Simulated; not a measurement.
# AgF (wurtzite type): Wannier functions and tight-binding models, part 3 of 4

Where do the localised orbitals of AgF (wurtzite type) sit, how far are they spread, and how do the settings change that? The runs, in order: PBE, anion s p, 6×6×2; PBE, anion s p, 12×12×4; PBE, anion p, 6×6×2; PBE, metal d and anion p, 6×6×2; PBE, metal d and anion p, disentangled, 6×6×2; PBE, metal d, 6×6×2; r2SCAN, anion s p, 6×6×2; r2SCAN, metal d and anion p, disentangled, 6×6×2; r2SCAN, metal d, 6×6×2; HSE06, anion s p, 6×6×2; HSE06, anion p, 6×6×2 (level, trial orbitals, Wannier mesh).

Plane waves, PAW. Earlier steps stand in the parts before.

## 6. PBE, metal d and anion p, disentangled, 6×6×2

input.yaml

```yaml
crystal:
  lattice:
    - [3.0859289026, 0.0, 0.0]
    - [-1.5429644513, 2.672492824, 0.0]
    - [0.0, 0.0, 7.4438725983]
  atoms:
    - { symbol: Ag, position: [0.3333333333, 0.6666666667, 0.0432209598] }
    - { symbol: Ag, position: [0.6666666667, 0.3333333333, 0.5432209598] }
    - { symbol: F, position: [0.3333333333, 0.6666666667, 0.3317790402] }
    - { symbol: F, position: [0.6666666667, 0.3333333333, 0.8317790402] }
kpoints:
  mp_grid: { grid: [9, 9, 4] }
  band_path:
    path:
      - [[0.0, 0.0, 0.0], [0.5, 2.364251191792e-17, -1.214036166666e-33], [0.3333333333333, 0.3333333333333, -7.506889430578e-34], [0.0, 0.0, 0.0], [6.633108201862e-51, -3.316554100931e-51, 0.5], [0.5, 2.364251191792e-17, 0.5], [0.3333333333333, 0.3333333333333, 0.5], [6.633108201862e-51, -3.316554100931e-51, 0.5]]
      - [[0.5, 2.364251191792e-17, 0.5], [0.5, 2.364251191792e-17, -1.214036166666e-33]]
      - [[0.3333333333333, 0.3333333333333, 0.5], [0.3333333333333, 0.3333333333333, -7.506889430578e-34]]
    npoints: 10
hamiltonian:
  xc: pbe
scf:
  occupations: { method: fixed }
  n_extra_bands: 16
output:
  forces: false
  stress: false
  eigenvalues: true
  wannier:
    kmesh: [6, 6, 2]
    projections: [{ species: Ag, l: d, shell: 4 }, { species: F, l: p, shell: 2 }]
    minimise: true
    write_hr: true
    conv_tol: 1.0e-08
    max_iter: 3000
    disentanglement: { window: [-1.54, 17.82], frozen_window: [3.96, 9.82] }
  write_density: true
  write_potential: true
  elf: true
  volumetric_format: npy
```

Run with:

```console
dft run input.yaml --threads 4 --pin off --max-ram 3686MiB --backend cpu --events-out ev --progress --plain --runs-dir out
```

Standard output:

```text
Warning: RAYON_NUM_THREADS=4 ignored (pool sized by the plan → 4); use --threads N
scf.n_extra_bands = 16 over 26 filled bands (N_el = 52.0): the run solves 42 bands
[... 9 set-up lines as earlier in the session ...]
Crystal: 4 atoms, lattice volume = 61.391 Å³
Basis set: ecut = 420 eV, 1213 PW (Γ)
Bands: 42, of which v1, the nominal top of the filled ones, is band 26 counted from 1 (25 counted from 0)
[... 2 set-up lines as earlier in the session ...]
k-points: 36 of 324 (time reversal used)
[... 8 set-up lines as earlier in the session ...]
SCF iter   1: F=—  HF=-16795.829417 eV  |F-HF|=—  |Δ(HF+E_count)|=         —  Δρ=2.53e-3  dr2=2.88e-3  ethr=1.77e-3  ⟨swp⟩=4.2  Hψ=4637  notcnv=0  defer=494
preconditioner: auto → Resta (q_TF=auto, 2.654 Å⁻¹)  ε∞=3.1  [insulator: Δε(μ)=0.370 eV  Ē_g=19.577 eV  n_scr=24 (ndim 8)  ℏωp=28.4 eV  f_vac=0.103  ε∞_Penn≈3.1]
SCF iter   2: F=—  HF=-16795.830748 eV  |F-HF|=—  |Δ(HF+E_count)|=   1.33e-3  Δρ=1.47e-3  dr2=7.62e-4  ethr=5.54e-6  ⟨swp⟩=2.0  Hψ=2448  notcnv=0  defer=504
SCF iter   3: F=—  HF=-16795.831116 eV  |F-HF|=—  |Δ(HF+E_count)|=   3.68e-4  Δρ=7.25e-4  dr2=2.56e-4  ethr=1.47e-6  ⟨swp⟩=2.0  Hψ=1849  notcnv=0  defer=504
SCF iter   4: F=—  HF=-16795.831158 eV  |F-HF|=—  |Δ(HF+E_count)|=   4.26e-5  Δρ=1.47e-4  dr2=1.33e-5  ethr=4.92e-7  ⟨swp⟩=2.0  Hψ=1759  notcnv=0  defer=490
SCF iter   5: F=—  HF=-16795.831171 eV  |F-HF|=—  |Δ(HF+E_count)|=   1.30e-5  Δρ=5.26e-5  dr2=1.40e-6  ethr=2.57e-8  ⟨swp⟩=2.0  Hψ=1691  notcnv=0  defer=411
SCF iter   6: F=—  HF=-16795.831172 eV  |F-HF|=—  |Δ(HF+E_count)|=   6.75e-7  Δρ=2.00e-5  dr2=1.89e-7  ethr=2.69e-9  ⟨swp⟩=2.2  Hψ=1930  notcnv=0  defer=428
SCF iter   7: F=-16795.831172 eV  HF=-16795.831172 eV  |F-HF|=7.60e-10  |Δ(HF+E_count)|=   1.15e-7  Δρ=6.89e-6  dr2=2.07e-8  ethr=1.92e-10  ⟨swp⟩=11.4  Hψ=8107  notcnv=0
SCF 1 converged in 7 iterations: F = -16795.831172 eV  dr2 = 2.07e-8
NSCF: frozen V_eff on 93 k-points
NSCF: frozen V_eff on 17 k-points
the Wannier pass solved 17 of the 72 points of its mesh, and has the states at the others by symmetry: states obtained by the crystal's operations at points that were solved too leave a residual of 5.51e-13 eV (read by the count's bands and the next), within 6.67e-6 eV
SCF converged after 7 iterations
Free energy (F): -16795.831172 eV
Harris-Foulkes:  -16795.831172 eV  (|F-HF|=7.60e-10)
Internal energy: -16795.831172 eV  (E = F + TS)
E sigma→0 (E₀):  -16795.831172 eV
Fermi energy:    8.455608 eV
--- Per-component energies (eV) ---
  E_band       = -715.935364
  E_kinetic    = 1466.701461
  E_local      = -6516.275600  (includes V_loc(G=0)·N_el)
  E_nonlocal   = 314.398740
  E_hartree    = 2825.049841
  E_xc         = -525.192660
  E_vxc        = -668.630696  (∫ρ·V_xc dr)
  E_paw        = -8209.840527  (= ΣΔE_a)
  E_vpaw       = -962.227825  (= ΣTr[D̂ρ^β])
  E_aug_tail   = 0.004658  (compensation charges beyond the density's cutoff)
  E_ewald      = -6150.677085
  E_smearing   = -0.000000  (= −TS)
  E_closure    = -0.000000  (closes the sum)
  Σ components = -16795.831172   (vs F -16795.831172, Δ=0.00e0)
--- Band table (eV; the first three rows and the last of 36) ---
  k-point 0: bands = ["-80.9698", "-80.9698", "-44.4836", "-44.4836", "-44.4835", "-44.4835", "-44.4626", "-44.4598", "-13.3929", "-13.2995", "3.0797", "3.4810", "5.1673", "5.1673", "5.5165", "5.5165", "5.5502", "6.4710", "6.4710", "6.5406", "6.8941", "6.8941", "7.1247", "7.1247", "8.0466", "8.0466", "8.8227", "12.0489", "14.4173", "19.7586", "22.0911", "26.8670", "27.2134", "27.6601", "27.6601", "27.8260", "27.8260", "30.2775", "30.6680", "30.6680", "31.3915", "31.3915"]
  k-point 1: bands = ["-80.9698", "-80.9698", "-44.4836", "-44.4836", "-44.4835", "-44.4835", "-44.4621", "-44.4602", "-13.3793", "-13.3133", "3.1310", "3.4136", "5.2129", "5.2129", "5.4592", "5.4592", "5.6681", "6.3480", "6.4964", "6.4964", "6.7285", "6.7285", "7.3690", "7.3690", "7.9531", "7.9531", "9.2078", "11.2968", "15.3071", "18.6042", "23.4531", "26.9406", "26.9426", "27.6977", "27.6977", "27.8144", "27.8144", "28.8066", "30.7869", "30.7869", "31.3315", "31.3315"]
  k-point 2: bands = ["-80.9698", "-80.9698", "-44.4835", "-44.4835", "-44.4835", "-44.4835", "-44.4612", "-44.4612", "-13.3465", "-13.3465", "3.2643", "3.2643", "5.3299", "5.3299", "5.3299", "5.3299", "5.9769", "5.9769", "6.5773", "6.5773", "6.5773", "6.5773", "7.7014", "7.7014", "7.7014", "7.7014", "10.1372", "10.1372", "16.8979", "16.8979", "25.6359", "25.6359", "27.2966", "27.2966", "27.7691", "27.7691", "27.7691", "27.7691", "31.0829", "31.0829", "31.0829", "31.0829"]
  k-point 35: bands = ["-80.9650", "-80.9650", "-44.5245", "-44.5245", "-44.5240", "-44.5240", "-44.4537", "-44.4537", "-13.1125", "-13.1125", "3.6855", "3.6855", "4.2739", "4.2739", "4.6537", "4.6537", "6.4089", "6.4089", "6.5610", "6.5610", "7.3172", "7.3172", "7.5296", "7.5296", "8.2758", "8.2758", "15.9914", "15.9914", "16.2995", "16.2995", "17.0582", "17.0582", "22.9250", "22.9250", "23.1272", "23.1272", "25.8468", "25.8468", "30.8347", "30.8347", "32.1114", "32.1114"]
Wannier search: line search 1 of at most 3000: gauge-dependent spread (as the search counts it) 1.7851944 Å², largest recent change 2.5e-1 Å² and fall left 1.3e-2 Å² against conv_tol 1.0e-8 Å², 0 stops escaped
WARN: <dir> by an estimate from the overlaps, the levels of the selected subspace lie 0.025 eV from the frozen bands on average, midway between mesh points. Up to 0.02 eV counts as a good interpolation. More projections, another frozen window or a finer output.wannier.kmesh can bring them closer
WARN: <dir> 376 periodic images of 320 elements of H(R) lie 4.88e-4 to 1.95e-3 Å beyond their element's nearest image, near the 9.77e-4 Å window within which an element is shared among its images; whether they share it moves the interpolated H(k) by 1.3e-1 eV (Frobenius norm, root mean square over the Brillouin zone); at the model's own mesh points H(k) does not change
```

Run time: 6.1 s. Hardware: 4 threads of Intel Xeon Platinum 8259CL at 2.50GHz (Skylake/Cascade Lake), shared host; peak memory 0.5 GiB.

wannier.win, as written (k points left out):

```
! dft wannier90 interface
! projections by site (counted from 0) and shell: 0 4D, 1 4D, 2 2P, 3 2P
! states of the run's bands (counted from 1): 1-32
num_bands = 32
num_wann  = 16
num_iter  = 2000
conv_tol = 1e-8
conv_window = 5
dis_win_min = -1.54
dis_win_max = 17.82
dis_froz_min = 3.96
dis_froz_max = 9.82
dis_num_iter = 10000
guiding_centres = true
shell_list = 2 1
write_hr = true

begin unit_cell_cart
Ang
  3.085928902643743  0.0  0.0
  -1.5429644513218714  2.6724928239621173  0.0
  0.0  0.0  7.4438725983
end unit_cell_cart

begin atoms_frac
Ag  0.3333333333333333  0.6666666666666666  0.0432209598
Ag  0.6666666666666666  0.3333333333333333  0.5432209598
F  0.3333333333333333  0.6666666666666666  0.3317790402
F  0.6666666666666666  0.3333333333333333  0.8317790402
end atoms_frac

mp_grid = 6 6 2
```

The windows are typed on the program's own energy scale, on which the last band filled by count tops at 8.46 eV.

The head of wannier.spreads.toml:

```toml
omega_i_ang2 = 13.180385138877
omega_d_ang2 = 0.12396844144884071
omega_od_ang2 = 1.6090655571200734
omega_total_ang2 = 14.913419137445914
least_projectability = 0.013878510717199989
b_vectors_match_mmn = true
n_iter = 12
converged = true
rejected_fitted_steps = 0
dis_converged = true
dis_n_iter = 144
dis_n_moved = 0
dis_level_miss = 0.02512124395415627
```

The functions (centres in Å, on-site energies from the top of the filled bands):

```
 n      x      y      z  spread (Å²)  on-site (eV)  nearest atoms  distance (Å)
 1  0.000  1.781  0.325        1.343        -1.601            Ag1          0.00
 2  0.000  1.781  0.346        0.715        -1.640            Ag1          0.02
 3  0.000  1.782  0.346        0.715        -1.639            Ag1          0.02
 4  0.000  1.761  0.323        0.773        -1.922            Ag1          0.02
 5  0.000  1.803  0.323        0.773        -1.921            Ag1          0.02
 6  1.543  0.891  4.047        1.343        -1.601            Ag2          0.00
 7  1.543  0.891  4.068        0.715        -1.640            Ag2          0.02
 8  1.543  0.890  4.068        0.715        -1.639            Ag2          0.02
 9  1.543  0.911  4.045        0.773        -1.922            Ag2          0.02
10  1.543  0.870  4.045        0.773        -1.921            Ag2          0.02
11  0.000  1.782  2.319        1.837        -3.781             F3          0.15
12  0.000  1.776  2.488        0.651        -3.038             F3          0.02
13  0.000  1.787  2.488        0.651        -3.038             F3          0.02
14  1.543  0.891  6.041        1.837        -3.781             F4          0.15
15  1.543  0.896  6.210        0.651        -3.038             F4          0.02
16  1.543  0.886  6.210        0.651        -3.038             F4          0.02
```

The largest hoppings ⟨m, 0|H|n, R⟩, one of each Hermitian pair (signs follow the phases of the functions):

```
 m   n      R  distance (Å)  t (eV)
 6  14  0 0 0          1.99   0.824
 1  11  0 0 0          1.99   0.824
 3  13  0 0 0          2.14  -0.619
 8  16  0 0 0          2.14  -0.619
 7  15  0 0 0          2.14  -0.619
 2  12  0 0 0          2.14  -0.619
13   8  0 1 0          2.38  -0.605
11   9  0 1 0          2.50   0.416
 7  12  1 0 0          2.38  -0.399
 7  12  0 0 0          2.38  -0.399
11   8  0 1 0          2.50  -0.394
10  11  1 0 0          2.49  -0.363
10  11  0 0 0          2.49   0.363
 7  13  0 0 0          2.38   0.355
```

Interpolated bands at the corners of the path, eV from the top of the filled bands (the lowest 8 left out):

```
point     e9    e10    e11    e12    e13    e14    e15    e16
    Γ  -1.92  -1.56  -1.56  -1.33  -1.33  -0.41  -0.41   0.37
    M  -1.86  -1.46  -1.37  -0.99  -0.92  -0.24  -0.24  -0.17
    K  -1.79  -1.79  -1.60  -1.41  -1.41  -0.36  -0.09  -0.09
    Γ  -1.92  -1.56  -1.56  -1.33  -1.33  -0.41  -0.41   0.37
    A  -1.88  -1.88  -1.88  -1.88  -0.75  -0.75  -0.75  -0.75
    L  -1.29  -1.29  -1.03  -1.03  -0.66  -0.66  -0.39  -0.39
    H  -1.90  -1.90  -1.14  -1.14  -0.93  -0.93  -0.18  -0.18
    A  -1.88  -1.88  -1.88  -1.88  -0.75  -0.75  -0.75  -0.75
    L  -1.29  -1.29  -1.03  -1.03  -0.66  -0.66  -0.39  -0.39
    M  -1.86  -1.46  -1.37  -0.99  -0.92  -0.24  -0.24  -0.17
    H  -1.90  -1.90  -1.14  -1.14  -0.93  -0.93  -0.18  -0.18
    K  -1.79  -1.79  -1.60  -1.41  -1.41  -0.36  -0.09  -0.09
```

Along the path each interpolated band stays within 1.00, 0.82, 0.19, 0.09, 0.05, 0.13, 0.26, 0.11, 0.06, 0.04, 0.01, 0.14 and so on, 0.94 at most for the rest, eV of the nearest computed level, from the lowest band up; bands outside the frozen window needn't match, and between the mesh's points a coarse mesh lets the others stray too.

The least projectability is 0.01: some state is hardly reached by the trial orbitals.

## 7. PBE, metal d, 6×6×2

input.yaml, as its differences from that of step 6:

```diff
@@ -22,3 +22,3 @@
   occupations: { method: fixed }
-  n_extra_bands: 16
+  n_extra_bands: 6
 output:
@@ -29,3 +29,3 @@
     kmesh: [6, 6, 2]
-    projections: [{ species: Ag, l: d, shell: 4 }, { species: F, l: p, shell: 2 }]
+    projections: [{ species: Ag, l: d, shell: 4 }]
     minimise: true
@@ -34,6 +34 @@
     max_iter: 3000
-    disentanglement: { window: [-1.54, 17.82], frozen_window: [3.96, 9.82] }
-  write_density: true
-  write_potential: true
-  elf: true
-  volumetric_format: npy
```

Run with:

```console
dft run input.yaml --threads 4 --pin off --max-ram 3686MiB --backend cpu --events-out ev --progress --plain --runs-dir out
```

Standard output:

```text
Warning: RAYON_NUM_THREADS=4 ignored (pool sized by the plan → 4); use --threads N
scf.n_extra_bands = 6 over 26 filled bands (N_el = 52.0): the run solves 32 bands
[... 9 set-up lines as earlier in the session ...]
Crystal: 4 atoms, lattice volume = 61.391 Å³
Basis set: ecut = 420 eV, 1213 PW (Γ)
Bands: 32, of which v1, the nominal top of the filled ones, is band 26 counted from 1 (25 counted from 0)
[... 2 set-up lines as earlier in the session ...]
k-points: 36 of 324 (time reversal used)
[... 8 set-up lines as earlier in the session ...]
SCF iter   1: F=—  HF=-16795.828950 eV  |F-HF|=—  |Δ(HF+E_count)|=         —  Δρ=2.53e-3  dr2=2.90e-3  ethr=1.77e-3  ⟨swp⟩=4.1  Hψ=3491  notcnv=0  defer=139
preconditioner: auto → Resta (q_TF=auto, 2.654 Å⁻¹)  ε∞=5.7  [insulator: Δε(μ)=0.370 eV  Ē_g=13.050 eV  n_scr=24 (ndim 8)  ℏωp=28.4 eV  f_vac=0.103  ε∞_Penn≈5.7]
SCF iter   2: F=—  HF=-16795.830735 eV  |F-HF|=—  |Δ(HF+E_count)|=   1.79e-3  Δρ=1.48e-3  dr2=8.43e-4  ethr=5.57e-6  ⟨swp⟩=2.1  Hψ=2091  notcnv=0  defer=144
SCF iter   3: F=—  HF=-16795.831124 eV  |F-HF|=—  |Δ(HF+E_count)|=   3.89e-4  Δρ=7.71e-4  dr2=2.96e-4  ethr=1.62e-6  ⟨swp⟩=2.0  Hψ=1809  notcnv=0  defer=144
SCF iter   4: F=—  HF=-16795.831143 eV  |F-HF|=—  |Δ(HF+E_count)|=   1.92e-5  Δρ=1.73e-4  dr2=2.05e-5  ethr=5.70e-7  ⟨swp⟩=2.0  Hψ=1733  notcnv=0  defer=138
SCF iter   5: F=—  HF=-16795.831171 eV  |F-HF|=—  |Δ(HF+E_count)|=   2.73e-5  Δρ=5.78e-5  dr2=1.94e-6  ethr=3.95e-8  ⟨swp⟩=2.0  Hψ=1629  notcnv=0  defer=68
SCF iter   6: F=—  HF=-16795.831172 eV  |F-HF|=—  |Δ(HF+E_count)|=   1.35e-6  Δρ=2.38e-5  dr2=2.96e-7  ethr=3.73e-9  ⟨swp⟩=2.2  Hψ=1781  notcnv=0  defer=91
SCF iter   7: F=-16795.831172 eV  HF=-16795.831172 eV  |F-HF|=2.94e-8  |Δ(HF+E_count)|=   1.80e-7  Δρ=1.27e-5  dr2=6.74e-8  ethr=1.92e-10  ⟨swp⟩=8.6  Hψ=4015  notcnv=0
SCF 1 converged in 7 iterations: F = -16795.831172 eV  dr2 = 6.74e-8
NSCF: frozen V_eff on 93 k-points
NSCF: frozen V_eff on 17 k-points
the Wannier pass solved 17 of the 72 points of its mesh, and has the states at the others by symmetry: states obtained by the crystal's operations at points that were solved too leave a residual of 6.36e-13 eV (read by the count's bands and the next), within 6.67e-6 eV
SCF converged after 7 iterations
Free energy (F): -16795.831172 eV
Harris-Foulkes:  -16795.831172 eV  (|F-HF|=2.94e-8)
Internal energy: -16795.831172 eV  (E = F + TS)
E sigma→0 (E₀):  -16795.831172 eV
Fermi energy:    8.455572 eV
--- Per-component energies (eV) ---
  E_band       = -715.937453
  E_kinetic    = 1466.702261
  E_local      = -6516.283681  (includes V_loc(G=0)·N_el)
  E_nonlocal   = 314.400889
  E_hartree    = 2825.056205
  E_xc         = -525.192498
  E_vxc        = -668.630468  (∫ρ·V_xc dr)
  E_paw        = -8209.841921  (= ΣΔE_a)
  E_vpaw       = -962.228794  (= ΣTr[D̂ρ^β])
  E_aug_tail   = 0.004658  (compensation charges beyond the density's cutoff)
  E_ewald      = -6150.677085
  E_smearing   = -0.000000  (= −TS)
  E_closure    = -0.000000  (closes the sum)
  Σ components = -16795.831172   (vs F -16795.831172, Δ=0.00e0)
--- Band table (eV; the first three rows and the last of 36) ---
  k-point 0: bands = ["-80.9699", "-80.9699", "-44.4836", "-44.4836", "-44.4835", "-44.4835", "-44.4626", "-44.4599", "-13.3929", "-13.2996", "3.0797", "3.4810", "5.1673", "5.1673", "5.5164", "5.5164", "5.5501", "6.4710", "6.4710", "6.5406", "6.8940", "6.8940", "7.1247", "7.1247", "8.0465", "8.0465", "8.8227", "12.0489", "14.4173", "19.7586", "22.0912", "26.8671"]
  k-point 1: bands = ["-80.9699", "-80.9699", "-44.4836", "-44.4836", "-44.4835", "-44.4835", "-44.4622", "-44.4603", "-13.3794", "-13.3134", "3.1310", "3.4136", "5.2128", "5.2128", "5.4591", "5.4591", "5.6681", "6.3480", "6.4964", "6.4964", "6.7285", "6.7285", "7.3689", "7.3689", "7.9530", "7.9530", "9.2078", "11.2967", "15.3071", "18.6042", "23.4532", "26.9406"]
  k-point 2: bands = ["-80.9699", "-80.9699", "-44.4836", "-44.4836", "-44.4836", "-44.4836", "-44.4612", "-44.4612", "-13.3465", "-13.3465", "3.2643", "3.2643", "5.3299", "5.3299", "5.3299", "5.3299", "5.9769", "5.9769", "6.5773", "6.5773", "6.5773", "6.5773", "7.7013", "7.7013", "7.7013", "7.7013", "10.1372", "10.1372", "16.8979", "16.8979", "25.6360", "25.6360"]
  k-point 35: bands = ["-80.9650", "-80.9650", "-44.5246", "-44.5246", "-44.5240", "-44.5240", "-44.4537", "-44.4537", "-13.1126", "-13.1126", "3.6854", "3.6854", "4.2739", "4.2739", "4.6537", "4.6537", "6.4089", "6.4089", "6.5610", "6.5610", "7.3172", "7.3172", "7.5296", "7.5296", "8.2758", "8.2758", "15.9915", "15.9915", "16.2996", "16.2996", "17.0582", "17.0582"]
Wannier search: line search 1 of at most 3000: gauge-dependent spread (as the search counts it) 0.3774586 Å², largest recent change 1.2e-1 Å² and fall left 1.1e-4 Å² against conv_tol 1.0e-8 Å², 0 stops escaped
WARN: <dir> 132 periodic images of 128 elements of H(R) lie 4.88e-4 to 1.95e-3 Å beyond their element's nearest image, near the 9.77e-4 Å window within which an element is shared among its images; whether they share it moves the interpolated H(k) by 2.5e-2 eV (Frobenius norm, root mean square over the Brillouin zone); at the model's own mesh points H(k) does not change
```

Wall time 4.1 s (4 threads of Intel Xeon Platinum 8259CL at 2.50GHz (Skylake/Cascade Lake), shared host); peak memory 0.43 GiB.

wannier.win, as written (k points left out):

```
! dft wannier90 interface
! projections by site (counted from 0) and shell: 0 4D, 1 4D
! states of the run's bands (counted from 1): combinations of 13-26
! their least projectability: 0.2870
num_bands = 10
num_wann  = 10
num_iter  = 2000
conv_tol = 1e-8
conv_window = 5
guiding_centres = true
shell_list = 2 1
write_hr = true

begin unit_cell_cart
Ang
  3.085928902643743  0.0  0.0
  -1.5429644513218714  2.6724928239621173  0.0
  0.0  0.0  7.4438725983
end unit_cell_cart

begin atoms_frac
Ag  0.3333333333333333  0.6666666666666666  0.0432209598
Ag  0.6666666666666666  0.3333333333333333  0.5432209598
F  0.3333333333333333  0.6666666666666666  0.3317790402
F  0.6666666666666666  0.3333333333333333  0.8317790402
end atoms_frac

mp_grid = 6 6 2
```

wannier.win names the bands that the functions span: combinations of 13-26 (counted from 1; 26 are filled). Combinations are drawn from entangled bands, so such a model needn't follow any one band.

The head of wannier.spreads.toml:

```toml
omega_i_ang2 = 12.577675886481089
omega_d_ang2 = 0.04210289451228357
omega_od_ang2 = 0.3319586750925629
omega_total_ang2 = 12.951737456085935
least_projectability = 0.28701007382291577
b_vectors_match_mmn = true
n_iter = 58
converged = true
rejected_fitted_steps = 1
```

The functions (centres in Å, on-site energies from the top of the filled bands):

```
 n       x      y      z  spread (Å²)  on-site (eV)  nearest atoms  distance (Å)
 1  -0.006  1.778  0.397        1.756        -1.268            Ag1          0.08
 2   0.017  1.760  0.330        1.069        -1.486            Ag1          0.03
 3  -0.010  1.808  0.330        1.070        -1.484            Ag1          0.03
 4  -0.001  1.779  0.236        1.289        -1.580            Ag1          0.09
 5   0.000  1.783  0.235        1.292        -1.573            Ag1          0.09
 6   1.549  0.895  4.119        1.756        -1.268            Ag2          0.08
 7   1.526  0.913  4.052        1.069        -1.486            Ag2          0.03
 8   1.553  0.865  4.052        1.070        -1.484            Ag2          0.03
 9   1.544  0.893  3.957        1.289        -1.580            Ag2          0.09
10   1.543  0.889  3.957        1.292        -1.573            Ag2          0.09
```

The largest hoppings ⟨m, 0|H|n, R⟩, one of each Hermitian pair (signs follow the phases of the functions):

```
m   n      R  distance (Å)  t (eV)
2   5  0 0 0          0.10   0.227
3   4  0 0 0          0.10   0.227
7  10  0 0 0          0.10  -0.224
8   9  0 0 0          0.10  -0.224
1   1  1 0 0          3.09  -0.216
6   6  1 0 0          3.09  -0.216
6   6  1 1 0          3.09  -0.215
1   1  1 1 0          3.09  -0.215
```

Interpolated bands at the corners of the path, eV from the top of the filled bands (the lowest 2 left out):

```
point     e3     e4     e5     e6     e7     e8     e9    e10
    Γ  -2.03  -1.96  -1.96  -1.92  -1.35  -1.35  -1.29  -1.29
    M  -1.86  -1.50  -1.38  -1.26  -0.98  -0.92  -0.24  -0.17
    K  -2.03  -1.80  -1.80  -1.62  -1.41  -1.41  -0.09  -0.09
    Γ  -2.03  -1.96  -1.96  -1.92  -1.35  -1.35  -1.29  -1.29
    A  -1.97  -1.97  -1.97  -1.97  -1.29  -1.29  -1.29  -1.29
    L  -1.57  -1.57  -1.08  -1.08  -0.92  -0.92  -0.39  -0.39
    H  -1.90  -1.90  -1.55  -1.55  -1.18  -1.18  -0.18  -0.18
    A  -1.97  -1.97  -1.97  -1.97  -1.29  -1.29  -1.29  -1.29
    L  -1.57  -1.57  -1.08  -1.08  -0.92  -0.92  -0.39  -0.39
    M  -1.86  -1.50  -1.38  -1.26  -0.98  -0.92  -0.24  -0.17
    H  -1.90  -1.90  -1.55  -1.55  -1.18  -1.18  -0.18  -0.18
    K  -2.03  -1.80  -1.80  -1.62  -1.41  -1.41  -0.09  -0.09
```

Along the path each interpolated band stays within 0.10, 0.26, 0.28, 0.28, 0.34, 0.36, 0.53, 0.53, 0.53, 0.53 eV of the nearest computed level, from the lowest band up.

The least projectability is 0.29: some state is hardly reached by the trial orbitals.

(Continued in part 4 of 4.)
